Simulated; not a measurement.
**Strontium, simple cubic under LDA: from relaxation to bulk modulus**

The plan for strontium in the simple cubic structure: relax it, solve it on a dense k-mesh, switch on spin-orbit coupling, then scale the cell to 7 volumes from 88 to 112 % of the relaxed one and try a fit of the equation of state. The k-meshes are 8×8×8 for the relaxation; 14×14×14 for the dense run; 9×9×9 for spin-orbit coupling; 10×10×10 for the volumes.

This is Sr in the simple cubic structure; at room conditions it is fcc.

Method: DFT LDA (PW92), plane waves (420 eV) with PAW, scalar-relativistic; the PAW data stem from PBE, with regenerated cores.

## 1. The system as given

The structure is cubic, space group Pm-3m (No. 221). The conventional cell has a = 3.933 Å, b = 3.933 Å, c = 3.933 Å, α = 90.00°, β = 90.00°, γ = 90.00°. Sr (site symmetry m-3m) has 6 Sr at 3.93 Å as nearest neighbours.

As a file:

```cif
data_structure
_symmetry_space_group_name_H-M 'P 1'
_symmetry_Int_Tables_number 1
_cell_length_a 3.9327
_cell_length_b 3.9327
_cell_length_c 3.9327
_cell_angle_alpha 90.000
_cell_angle_beta 90.000
_cell_angle_gamma 90.000
_cell_volume 60.82
loop_
_atom_site_label
_atom_site_type_symbol
_atom_site_fract_x
_atom_site_fract_y
_atom_site_fract_z
_atom_site_occupancy
Sr1 Sr 0.00000 0.00000 0.00000 1
```

## 2. Relaxing cell and atoms

input.yaml

```yaml
crystal:
  lattice:
    - [3.9327266275, 0.0, 0.0]
    - [0.0, 3.9327266275, 0.0]
    - [0.0, 0.0, 3.9327266275]
  atoms:
    - { symbol: Sr, position: [0.0, 0.0, 0.0] }
hamiltonian:
  xc: lda
  pseudopotentials:
    kind: paw
    paw:
      Sr: "pseudopotentials/Sr.paw"
basis:
  ecutwfc: 420
  fft_grid_basis: typed
kpoints:
  mp_grid: { grid: [8, 8, 8], shift: [0, 0, 0] }
magnetization:
  spin_polarized: false
scf:
  occupations: { method: fermi_dirac, width: 0.1 }
relax:
  max_steps: 60
  f_tol: 0.01
  cell: {}
```

Started as:

```sh
$ dft run input.yaml --threads 2 --pin off --max-ram 5120MiB --backend cpu --events-out ev --progress --plain --runs-dir out
```

Standard output:

```text
Warning: <dir> the record states the generating functional pbe (its physics header spells it `PBE`), which answers neither for hamiltonian.xc's functional nor for the lda family's — results may be inconsistent (PPs are generated against a specific XC)
Warning: RAYON_NUM_THREADS=2 ignored (pool sized by the plan → 2); use --threads N
Engine: dft, aarch64-unknown-linux-gnu
Pseudopotentials: kind: paw
Pseudopotential: Sr, paw, valence charge 10, recommended cutoff 420 eV (normal), <dir>
Functional definition: SPW92
  exchange = slater_x
  correlation = pw_c
Crystal: 1 atoms, lattice volume = 60.825 Å³
Basis set: ecut = 420 eV, 1213 PW (Γ)
Bands: 9, of which v1, the nominal top of the filled ones, is band 5 counted from 1 (4 counted from 0)
Symmetry: 48 space group operations
Space group: Pm-3m (ITA 221), of the structure as read, at distance tolerance 3.9e-5 Å
k-points: 35 of 512
Non-local potential: Sr, projectors of the file, l = 0: 3, l = 1: 2, l = 2: 2
PAW form: soft (Blöchl's): semilocal exchange-correlation on the pseudo side does not see the compensation charge
PAW frozen core: Sr, regenerated for the run's functional, and the local potential with it (the file was generated under x = pbe(κ = 0.804, μ = 0.2195149727645171), c = pbe(β = 0.06672455060314922))
PAW one-centre angular grid: Sr, 110 points (default); XC on 64 Gauss nodes
Initial density: superposition of atomic densities (neutral atoms: chi_scale 0, normalization atom), corrected by the library's trained network
Initial wavefunctions: pseudopotential atomic-orbital guess
Functional: x = slater, c = lda
SCF iter   1: F=—  HF=-3443.901750 eV  |F-HF|=—  |Δ(HF+E_count)|=         —  Δρ=3.31e-3  dr2=2.25e-3  ethr=1.77e-3  ⟨swp⟩=6.7  Hψ=2752  notcnv=0
preconditioner: auto → none  [metal: Δε(μ)=0.078 eV  Ē_g=3.022 eV  σ=0.100 eV  W_gap=0.19  n_scr=6 (ndim 8)  ℏωp=6.7 eV  f_vac=0.000  D(μ)=1.27/eV (n_scr^D=6)  sad-step TF]
SCF iter   2: F=—  HF=-3443.901854 eV  |F-HF|=—  |Δ(HF+E_count)|=   1.04e-4  Δρ=1.67e-3  dr2=6.93e-4  ethr=2.25e-5  ⟨swp⟩=2.4  Hψ=738  notcnv=0
SCF iter   3: F=—  HF=-3443.901996 eV  |F-HF|=—  |Δ(HF+E_count)|=   1.42e-4  Δρ=2.48e-4  dr2=3.27e-5  ethr=6.93e-6  ⟨swp⟩=2.9  Hψ=515  notcnv=0
SCF iter   4: F=—  HF=-3443.901986 eV  |F-HF|=—  |Δ(HF+E_count)|=   9.57e-6  Δρ=5.62e-5  dr2=1.41e-6  ethr=3.27e-7  ⟨swp⟩=2.0  Hψ=496  notcnv=0
SCF iter   5: F=—  HF=-3443.901986 eV  |F-HF|=—  |Δ(HF+E_count)|=   2.03e-7  Δρ=1.47e-5  dr2=1.18e-7  ethr=1.41e-8  ⟨swp⟩=2.3  Hψ=458  notcnv=0
SCF iter   6: F=-3443.901986 eV  HF=-3443.901986 eV  |F-HF|=3.17e-9  |Δ(HF+E_count)|=   1.74e-8  Δρ=2.99e-6  dr2=6.35e-9  ethr=1.00e-9  ⟨swp⟩=4.5  Hψ=1022  notcnv=0
SCF 1 converged in 6 iterations: F = -3443.901986 eV  dr2 = 6.35e-9
relax step   1: F+E_penalty+E_count = -3443.90198634 eV  Δ(F+E_penalty+E_count) = +0.000e0 eV  max|allowed force component| = 0.000e0 eV/Å  Δτ_max = 0.0000 Å  P = -1.257 GPa  Ω = 60.825 Å³  (6 SCF iters, dr2 threshold 1.00e-7 eV, accepted)
Crystal: 1 atoms, lattice volume = 58.334 Å³
Basis set: ecut = 420 eV, 1141 PW (Γ)
Initial density: handed on by an earlier stage of this run
Initial wavefunctions: those handed on with the density
iter 1 solved again at ethr=1.01e-6 eV; its pass at ethr=3.10e-3 eV (dr2=1.01e-4 eV) is discarded
SCF iter   1: F=—  HF=-3443.919996 eV  |F-HF|=—  |Δ(HF+E_count)|=         —  Δρ=4.01e-4  dr2=1.01e-4  ethr=1.01e-6  ⟨swp⟩=3.2  Hψ=3199  notcnv=0
preconditioner: auto → none  [metal: Δε(μ)=0.052 eV  Ē_g=3.090 eV  σ=0.100 eV  W_gap=0.13  n_scr=6 (ndim 8)  ℏωp=6.9 eV  f_vac=0.000  D(μ)=1.25/eV (n_scr^D=6)]
SCF iter   2: F=—  HF=-3443.920013 eV  |F-HF|=—  |Δ(HF+E_count)|=   1.64e-5  Δρ=1.86e-4  dr2=2.24e-5  ethr=1.01e-6  ⟨swp⟩=1.0  Hψ=315  notcnv=0
SCF iter   3: F=—  HF=-3443.920021 eV  |F-HF|=—  |Δ(HF+E_count)|=   8.39e-6  Δρ=3.01e-5  dr2=5.52e-7  ethr=2.24e-7  ⟨swp⟩=1.0  Hψ=315  notcnv=0
SCF iter   4: F=-3443.920021 eV  HF=-3443.920021 eV  |F-HF|=8.91e-11  |Δ(HF+E_count)|=   8.09e-8  Δρ=2.98e-6  dr2=1.04e-9  ethr=1.00e-9  ⟨swp⟩=5.5  Hψ=1168  notcnv=0
SCF 2 converged in 4 iterations: F = -3443.920021 eV  dr2 = 1.04e-9
relax step   2: F+E_penalty+E_count = -3443.92002096 eV  Δ(F+E_penalty+E_count) = -1.803e-2 eV  max|allowed force component| = 0.000e0 eV/Å  Δτ_max = 0.0000 Å  P = -1.053 GPa  Ω = 58.334 Å³  energy of the carried Pulay correction = +2.606e-5 eV  (4 SCF iters, dr2 threshold 1.00e-7 eV, accepted)
Crystal: 1 atoms, lattice volume = 50.104 Å³
Basis set: ecut = 420 eV, 949 PW (Γ)
iter 1 solved again at ethr=1.70e-5 eV; its pass at ethr=3.10e-3 eV (dr2=1.70e-3 eV) is discarded
SCF iter   1: F=—  HF=-3443.951494 eV  |F-HF|=—  |Δ(HF+E_count)|=         —  Δρ=1.87e-3  dr2=1.84e-3  ethr=1.70e-5  ⟨swp⟩=2.4  Hψ=3338  notcnv=0
preconditioner: auto → none  [metal: Δε(μ)=0.039 eV  Ē_g=3.349 eV  σ=0.100 eV  W_gap=0.10  n_scr=6 (ndim 8)  ℏωp=7.4 eV  f_vac=0.000  D(μ)=1.20/eV (n_scr^D=6)]
SCF iter   2: F=—  HF=-3443.951516 eV  |F-HF|=—  |Δ(HF+E_count)|=   2.21e-5  Δρ=7.94e-4  dr2=3.25e-4  ethr=1.70e-5  ⟨swp⟩=2.1  Hψ=430  notcnv=0
SCF iter   3: F=—  HF=-3443.951608 eV  |F-HF|=—  |Δ(HF+E_count)|=   9.22e-5  Δρ=1.39e-4  dr2=9.12e-6  ethr=3.25e-6  ⟨swp⟩=1.0  Hψ=315  notcnv=0
SCF iter   4: F=—  HF=-3443.951607 eV  |F-HF|=—  |Δ(HF+E_count)|=   7.32e-7  Δρ=8.69e-6  dr2=9.05e-9  ethr=1.00e-9  ⟨swp⟩=4.6  Hψ=1417  notcnv=0
SCF iter   5: F=-3443.951607 eV  HF=-3443.951607 eV  |F-HF|=1.61e-10  |Δ(HF+E_count)|=   4.10e-9  Δρ=1.44e-6  dr2=2.90e-10  ethr=9.05e-11  ⟨swp⟩=2.0  Hψ=998  notcnv=0
SCF 3 converged in 5 iterations: F = -3443.951607 eV  dr2 = 2.90e-10
relax step   3: F+E_penalty+E_count = -3443.95160749 eV  Δ(F+E_penalty+E_count) = -3.159e-2 eV  max|allowed force component| = 0.000e0 eV/Å  Δτ_max = 0.0000 Å  P = -0.100 GPa  Ω = 50.104 Å³  energy of the carried Pulay correction = +1.205e-4 eV  (5 SCF iters, dr2 threshold 1.00e-7 eV, accepted)
Crystal: 1 atoms, lattice volume = 49.376 Å³
iter 1 solved again at ethr=2.25e-7 eV; its pass at ethr=3.10e-3 eV (dr2=2.25e-5 eV) is discarded
SCF iter   1: F=—  HF=-3443.951820 eV  |F-HF|=—  |Δ(HF+E_count)|=         —  Δρ=2.22e-4  dr2=2.77e-5  ethr=2.25e-7  ⟨swp⟩=3.0  Hψ=3067  notcnv=0
preconditioner: auto → none  [metal: Δε(μ)=0.048 eV  Ē_g=3.368 eV  σ=0.100 eV  W_gap=0.12  n_scr=6 (ndim 8)  ℏωp=7.5 eV  f_vac=0.000  D(μ)=1.16/eV (n_scr^D=6)]
SCF iter   2: F=—  HF=-3443.951818 eV  |F-HF|=—  |Δ(HF+E_count)|=   2.35e-6  Δρ=8.55e-5  dr2=3.84e-6  ethr=2.25e-7  ⟨swp⟩=2.4  Hψ=480  notcnv=0
SCF iter   3: F=—  HF=-3443.951819 eV  |F-HF|=—  |Δ(HF+E_count)|=   9.14e-7  Δρ=1.89e-5  dr2=1.69e-7  ethr=3.84e-8  ⟨swp⟩=1.0  Hψ=315  notcnv=0
SCF iter   4: F=-3443.951819 eV  HF=-3443.951819 eV  |F-HF|=9.05e-11  |Δ(HF+E_count)|=   6.04e-8  Δρ=9.88e-7  dr2=1.54e-10  ethr=2.48e-10  ⟨swp⟩=5.1  Hψ=1082  notcnv=0
SCF 4 converged in 4 iterations: F = -3443.951819 eV  dr2 = 1.54e-10
relax step   4: F+E_penalty+E_count = -3443.95181913 eV  Δ(F+E_penalty+E_count) = -2.116e-4 eV  max|allowed force component| = 0.000e0 eV/Å  Δτ_max = 0.0000 Å  P = +0.012 GPa  Ω = 49.376 Å³  energy of the carried Pulay correction = +1.295e-4 eV  (4 SCF iters, dr2 threshold 2.48e-8 eV, accepted)
Initial wavefunctions: pseudopotential atomic-orbital guess (no wavefunctions were taken with the density)
iter 1 solved again at ethr=9.04e-8 eV; its pass at ethr=3.10e-3 eV (dr2=9.04e-6 eV) is discarded
SCF iter   1: F=—  HF=-3443.951731 eV  |F-HF|=—  |Δ(HF+E_count)|=         —  Δρ=6.72e-5  dr2=2.77e-7  ethr=9.04e-8  ⟨swp⟩=4.5  Hψ=3900  notcnv=0
preconditioner: auto → none  [metal: Δε(μ)=0.047 eV  Ē_g=3.367 eV  σ=0.100 eV  W_gap=0.12  n_scr=6 (ndim 8)  ℏωp=7.5 eV  f_vac=0.000  D(μ)=1.16/eV (n_scr^D=6)]
SCF iter   2: F=—  HF=-3443.951731 eV  |F-HF|=—  |Δ(HF+E_count)|=   6.38e-7  Δρ=3.24e-5  dr2=5.78e-8  ethr=2.77e-9  ⟨swp⟩=2.0  Hψ=472  notcnv=0
SCF iter   3: F=—  HF=-3443.951731 eV  |F-HF|=—  |Δ(HF+E_count)|=   2.40e-8  Δρ=1.72e-6  dr2=4.79e-10  ethr=5.78e-10  ⟨swp⟩=2.0  Hψ=350  notcnv=0
SCF iter   4: F=—  HF=-3443.951731 eV  |F-HF|=—  |Δ(HF+E_count)|=  3.91e-11  Δρ=2.66e-7  dr2=1.12e-11  ethr=4.79e-12  ⟨swp⟩=2.0  Hψ=522  notcnv=0
SCF iter   5: F=-3443.951731 eV  HF=-3443.951731 eV  |F-HF|=2.27e-12  |Δ(HF+E_count)|=  1.82e-12  Δρ=3.58e-8  dr2=2.69e-13  ethr=1.00e-12  ⟨swp⟩=5.9  Hψ=1238  notcnv=0
SCF 5 converged in 5 iterations: F = -3443.951731 eV  dr2 = 2.69e-13
relax step   5: F+E_penalty+E_count = -3443.95173124 eV  Δ(F+E_penalty+E_count) = +8.789e-5 eV  max|allowed force component| = 0.000e0 eV/Å  Δτ_max = 0.0000 Å  P = +0.010 GPa  Ω = 49.376 Å³  stress off target by 1.04e-2 GPa  SCF on the basis re-selected at this cell (its energy is not comparable with the rows above)  (5 SCF iters)
basis re-selected at this cell: Δ(F+E_penalty+E_count) = +8.789e-5 eV, ΔP = -0.001 GPa vs the last step (what re-selecting the basis moved, of the pressure what is left beyond the Pulay correction that the steps carried, after the strain that the cell walked since its last selection, with what the two solves' SCF thresholds leave and, on support functions, any second-order correction that the steps lacked; it is no measure of the basis error at this ecutwfc). The dense FFT grid was sized anew with the basis: this SCF ran on 25×25×25 points, the steps before it on 27×27×27, so part of this shift can come from that change (see relax.cell in the input reference). This SCF's stress stands 1.04e-2 GPa from its target on what of the cell is left free (relax.cell.stress_tol is 5.00e-2 GPa) and its largest allowed force component is 0.00e0 eV/Å (relax.f_tol is 1.00e-2 eV/Å): within both
SCF converged after 5 iterations
Free energy (F): -3443.951731 eV
Harris-Foulkes:  -3443.951731 eV  (|F-HF|=2.27e-12)
Internal energy: -3443.913998 eV  (E = F + TS)
E sigma→0 (E₀):  -3443.932865 eV
Entropy (-TS):   -0.037733 eV (-37.733 meV/atom)
Fermi energy:    5.425354 eV
--- Per-component energies (eV) ---
  E_band       = -131.393105
  E_kinetic    = 242.854757
  E_local      = -762.089116  (includes V_loc(G=0)·N_el)
  E_nonlocal   = 206.834943
  E_hartree    = 191.868939
  E_xc         = -169.688361
  E_vxc        = -159.343433  (∫ρ·V_xc dr)
  E_paw        = -2597.161422  (= ΣΔE_a)
  E_vpaw       = -43.388122  (= ΣTr[D̂ρ^β])
  E_aug_tail   = -0.000002  (compensation charges beyond the density's cutoff)
  E_ewald      = -556.827871
  E_core_change = 0.294135  (= ΣΔE_core)
  E_smearing   = -0.037733  (= −TS)
  E_closure    = 0.000000  (closes the sum)
  Σ components = -3443.951731   (vs F -3443.951731, Δ=0.00e0)
--- Forces (eV/Å), atoms counted from 1 ---
  atom   1  Sr     0.00000000    -0.00000000     0.00000000
  max |Σ_I F_I| component: 1.64e-32 eV/Å
--- Stress (GPa, compression-positive) ---
        0.010388       0.000000      -0.000000
        0.000000       0.010388      -0.000000
       -0.000000      -0.000000       0.010388
  P = ⅓ Tr σ = 0.0104 GPa (0.104 kbar)
--- Relaxed structure (4 steps of the walk, 4 accepted, 1 SCFs on fresh bases) ---
  F+E_penalty+E_count = -3443.95173124 eV   max|allowed force component| = 0.000e0 eV/Å   (the final SCF, on the basis selected at the relaxed cell)
  cell:  # Å, volume = 49.3761 Å³
    - [3.668645192247924, 2.712351338345357e-33, 3.851859888774472e-34]
    - [2.198770019842094e-33, 3.668645192247924, 0.0]
    - [2.4395112628904986e-33, 0.0, 3.668645192247924]
  atoms:
    - { symbol: Sr, position: [0.0, 0.0, 0.0] }
```

Wall time 3.3 s (2 threads of Arm Neoverse V1, shared host); peak memory 0.28 GiB.

Step by step:

```tsv
step	energy change (meV/atom)	largest force (eV/Å)	pressure (GPa)	volume (Å³/atom)
1	0.00	0.0000	-1.26	60.825
2	-18.03	0.0000	-1.05	58.334
3	-49.62	0.0000	-0.10	50.104
4	-49.83	0.0000	0.01	49.376
5	-49.74	0.0000	0.01	49.376
```

Steps that repeat a cell are solved on a basis chosen anew, so their changes of energy are no gain of the relaxation.

The cell of the run, before and after:

|  | before | after | change |
| --- | --- | --- | --- |
| a (Å) | 3.933 | 3.669 | -6.7 % |
| b (Å) | 3.933 | 3.669 | -6.7 % |
| c (Å) | 3.933 | 3.669 | -6.7 % |
| volume (Å³/atom) | 60.825 | 49.376 | -18.8 % |
| shortest distance (Å) | 3.933 | 3.669 | -6.7 % |
| space group (spins left aside) | Pm-3m | Pm-3m | same |

## 3. The energy on a finer k-mesh

input.yaml

```yaml
crystal:
  lattice:
    - [3.6686451922, 0.0, 0.0]
    - [0.0, 3.6686451922, 0.0]
    - [0.0, 0.0, 3.6686451922]
  atoms:
    - { symbol: Sr, position: [0.0, 0.0, 0.0] }
hamiltonian:
  xc: lda
  pseudopotentials:
    kind: paw
    paw:
      Sr: "pseudopotentials/Sr.paw"
basis:
  ecutwfc: 420
  fft_grid_basis: typed
kpoints:
  mp_grid: { grid: [14, 14, 14], shift: [0, 0, 0] }
magnetization:
  spin_polarized: false
scf:
  occupations: { method: fermi_dirac, width: 0.1 }
output:
  write_density: true
  write_potential: true
  elf: true
  volumetric_format: npy
```

Started as:

```sh
$ dft run input.yaml --threads 2 --pin off --max-ram 5120MiB --backend cpu --events-out ev --progress --plain --runs-dir out
```

Standard output, shortened:

```text
Warning: <dir> the record states the generating functional pbe (its physics header spells it `PBE`), which answers neither for hamiltonian.xc's functional nor for the lda family's — results may be inconsistent (PPs are generated against a specific XC)
Warning: RAYON_NUM_THREADS=2 ignored (pool sized by the plan → 2); use --threads N
[...]
Pseudopotentials: kind: paw
Pseudopotential: Sr, paw, valence charge 10, recommended cutoff 420 eV (normal), <dir>
Functional definition: SPW92
[...]
Crystal: 1 atoms, lattice volume = 49.376 Å³
Basis set: ecut = 420 eV, 949 PW (Γ)
Bands: 9, of which v1, the nominal top of the filled ones, is band 5 counted from 1 (4 counted from 0)
Symmetry: 48 space group operations
Space group: Pm-3m (ITA 221), of the structure as read, at distance tolerance 3.7e-5 Å
k-points: 120 of 2744
[...]
SCF iter   1: F=—  HF=-3443.952512 eV  |F-HF|=—  |Δ(HF+E_count)|=         —  Δρ=3.39e-3  dr2=2.10e-3  ethr=1.77e-3  ⟨swp⟩=6.4  Hψ=9506  notcnv=0
[...]
SCF iter   6: F=-3443.952559 eV  HF=-3443.952559 eV  |F-HF|=3.23e-11  |Δ(HF+E_count)|=  4.70e-10  Δρ=4.30e-7  dr2=5.65e-11  ethr=4.39e-11  ⟨swp⟩=1.5  Hψ=4175  notcnv=0
[...]
SCF converged after 6 iterations
Free energy (F): -3443.952559 eV
[...]
E sigma→0 (E₀):  -3443.935843 eV
Entropy (-TS):   -0.033431 eV (-33.431 meV/atom)
Fermi energy:    5.467504 eV
[...]
--- Band table (eV; the first three rows and the last of 120) ---
  k-point 0: bands = ["-31.0377", "-12.8491", "-12.8491", "-12.8491", "1.8661", "6.0394", "6.0394", "10.9488", "10.9488"]
[...]
```

It took 2.1 s on 2 threads of Arm Neoverse V1, shared host; peak memory 0.31 GiB.

Density in a lattice plane of the grid's cell (edges 3.67 and 3.67 Å, at 0.000 of the third edge), which holds Sr.

Ten even steps from ' ' (0.04 e/Å³) to '@' (2.68 e/Å³):
```
**##@@@@%%++::..                  ..::++%%@@@@##
@@@@@@%%**==::..                  ..::==**%%@@@@
@@%%##**==::..                      ..::==**##%%
**++==--::..                          ..::--==++
--::::....                              ....::::
....                                          ..
                                                
                                                
                                                
                                                
                                                
                                                
                                                
....                                          ..
--::::....                              ....::::
**++==--::..                          ..::--==++
@@%%##**==::..                      ..::==**##%%
@@@@@@%%**==::..                  ..::==**%%@@@@
**##@@@@%%++::..                  ..::++%%@@@@##
==**%%@@%%++--..                  ..--++%%@@%%**
```
Columns run along the first of these edges and rows up along the second, over one cell in 24 and 20 even steps from the bottom left corner. Atoms in the plane (fractional): Sr at (0.00, 0.00).

ELF in the same plane.

Ten even steps from ' ' (0.00) to '@' (0.85):
```
  ::++%%@@@@%%**--..          ..--**%%@@@@%%++::
++**%%@@@@@@%%++::              ::++%%@@@@@@%%**
@@@@@@@@@@@@**--..    ......    ..--**@@@@@@@@@@
@@@@@@@@%%##==::..................::==##%%@@@@@@
@@%%%%##++--::........::::::........::--++##%%%%
++++==--::..........::------::..........::--==++
::::............::::--======--::::............::
          ....::--====++++++====--::....        
        ....::--==++++******++++==--::....      
      ....::::--==++++******++++==--::::....    
        ....::--==++++******++++==--::....      
          ....::--====++++++====--::....        
::::............::::--======--::::............::
++++==--::..........::------::..........::--==++
@@%%%%##++--::........::::::........::--++##%%%%
@@@@@@@@%%##==::..................::==##%%@@@@@@
@@@@@@@@@@@@**--..    ......    ..--**@@@@@@@@@@
++**%%@@@@@@%%++::              ::++%%@@@@@@%%**
  ::++%%@@@@%%**--..          ..--**%%@@@@%%++::
    ==##@@@@@@**--..          ..--**@@@@@@##==  
```
Columns run along the first of these edges and rows up along the second, over one cell in 24 and 20 even steps from the bottom left corner. Atoms in the plane (fractional): Sr at (0.00, 0.00).

Both are smooth fields of the valence electrons: close to the nuclei they are not physical.

Maxima of ELF outside the ion cores: 0.63 between the atoms, 3.0 Å from Sr.

## 4. Spin-orbit coupling switched on

input.yaml

```yaml
crystal:
  lattice:
    - [3.6686451922, 0.0, 0.0]
    - [0.0, 3.6686451922, 0.0]
    - [0.0, 0.0, 3.6686451922]
  atoms:
    - { symbol: Sr, position: [0.0, 0.0, 0.0] }
hamiltonian:
  xc: lda
  pseudopotentials:
    kind: paw_fr
    paw:
      Sr: "pseudopotentials/Sr.paw"
basis:
  ecutwfc: 420
  fft_grid_basis: typed
kpoints:
  mp_grid: { grid: [9, 9, 9], shift: [0, 0, 0] }
magnetization:
  noncollinear: true
  spin_orbit: true
scf:
  occupations: { method: fermi_dirac, width: 0.1 }
```

Started as:

```sh
$ dft run input.yaml --threads 2 --pin off --max-ram 5120MiB --backend cpu --events-out ev --progress --plain --runs-dir out
```

Standard output, shortened:

```text
Warning: <dir> the record states the generating functional pbe (its physics header spells it `PBE`), which answers neither for hamiltonian.xc's functional nor for the lda family's — results may be inconsistent (PPs are generated against a specific XC)
Warning: RAYON_NUM_THREADS=2 ignored (pool sized by the plan → 2); use --threads N
[...]
Pseudopotentials: kind: paw_fr
Pseudopotential: Sr, paw_fr, valence charge 10, recommended cutoff 420 eV (normal), <dir>
Functional definition: SPW92
[...]
non-collinear run that drives no moment, with spin-orbit: no starting moment large enough to seed its density (crystal.atoms[].spin), no starting occupations that ask for one, no magnetisation constraint and no magnetic field, so the semilocal B_xc is pinned to zero
Crystal: 1 atoms, lattice volume = 49.376 Å³
Basis set: ecut = 420 eV, 949 PW (Γ)
Bands: 18, of which v1, the nominal top of the filled ones, is band 10 counted from 1 (9 counted from 0)
Symmetry: 48 space group operations + 48 with time reversal
Magnetic group: BNS 221.93 (UNI 1595), of the structure as read, at distance tolerance 3.7e-5 Å
k-points: 35 of 729
Projection manifold: j_resolved (fully-relativistic pseudo-atomic orbitals)
[...]
SCF iter   1: F=—  HF=-3444.542567 eV  |F-HF|=—  |Δ(HF+E_count)|=         —  Δρ=5.87e-3  dr2=3.19e-2  dr2_m=0.00e0 (ungated)  ethr=3.10e-3  |M|=0.00e0 ∫|m|=0.00e0 μB  |m|>n=0.0e0 m-floor=0.0e0 τ_xc=0.0e0  β_m=0.30  ⟨swp⟩=8.2  Hψ=2278  notcnv=0
[...]
SCF iter   6: F=-3444.540089 eV  HF=-3444.540089 eV  |F-HF|=1.77e-10  |Δ(HF+E_count)|=   2.17e-7  Δρ=1.35e-5  dr2=2.58e-8  dr2_m=0.00e0 (ungated)  ethr=1.00e-9  |M|=0.00e0 ∫|m|=0.00e0 μB  |m|>n=0.0e0 m-floor=0.0e0 τ_xc=0.0e0  ⟨swp⟩=3.0  Hψ=769  notcnv=0
[...]
SCF converged after 6 iterations
Magnetization: |M| = 0.0000 μB,  M = (+0.0000, +0.0000, +0.0000) μB
Absolute magnetization: 0.0000 μB (∫|m|)
  site 0: m = (+0.0000, +0.0000, +0.0000) μB, |m| = 0.0000 μB  (R = 1.51 Å)
Free energy (F): -3444.540089 eV
[...]
E sigma→0 (E₀):  -3444.521408 eV
Entropy (-TS):   -0.037362 eV (-37.362 meV/atom)
Fermi energy:    5.495597 eV
[...]
```

Run time: 2.2 s. Hardware: 2 threads of Arm Neoverse V1, shared host; peak memory 0.31 GiB.

Side by side:

```tsv
	scalar-relativistic	with spin-orbit coupling
k-mesh	14×14×14	9×9×9
gap on the mesh	none (levels filled in part)	none (levels filled in part)
```

The meshes differ, so small differences between the columns need not come from spin-orbit coupling.

[end of part 1 of 2]
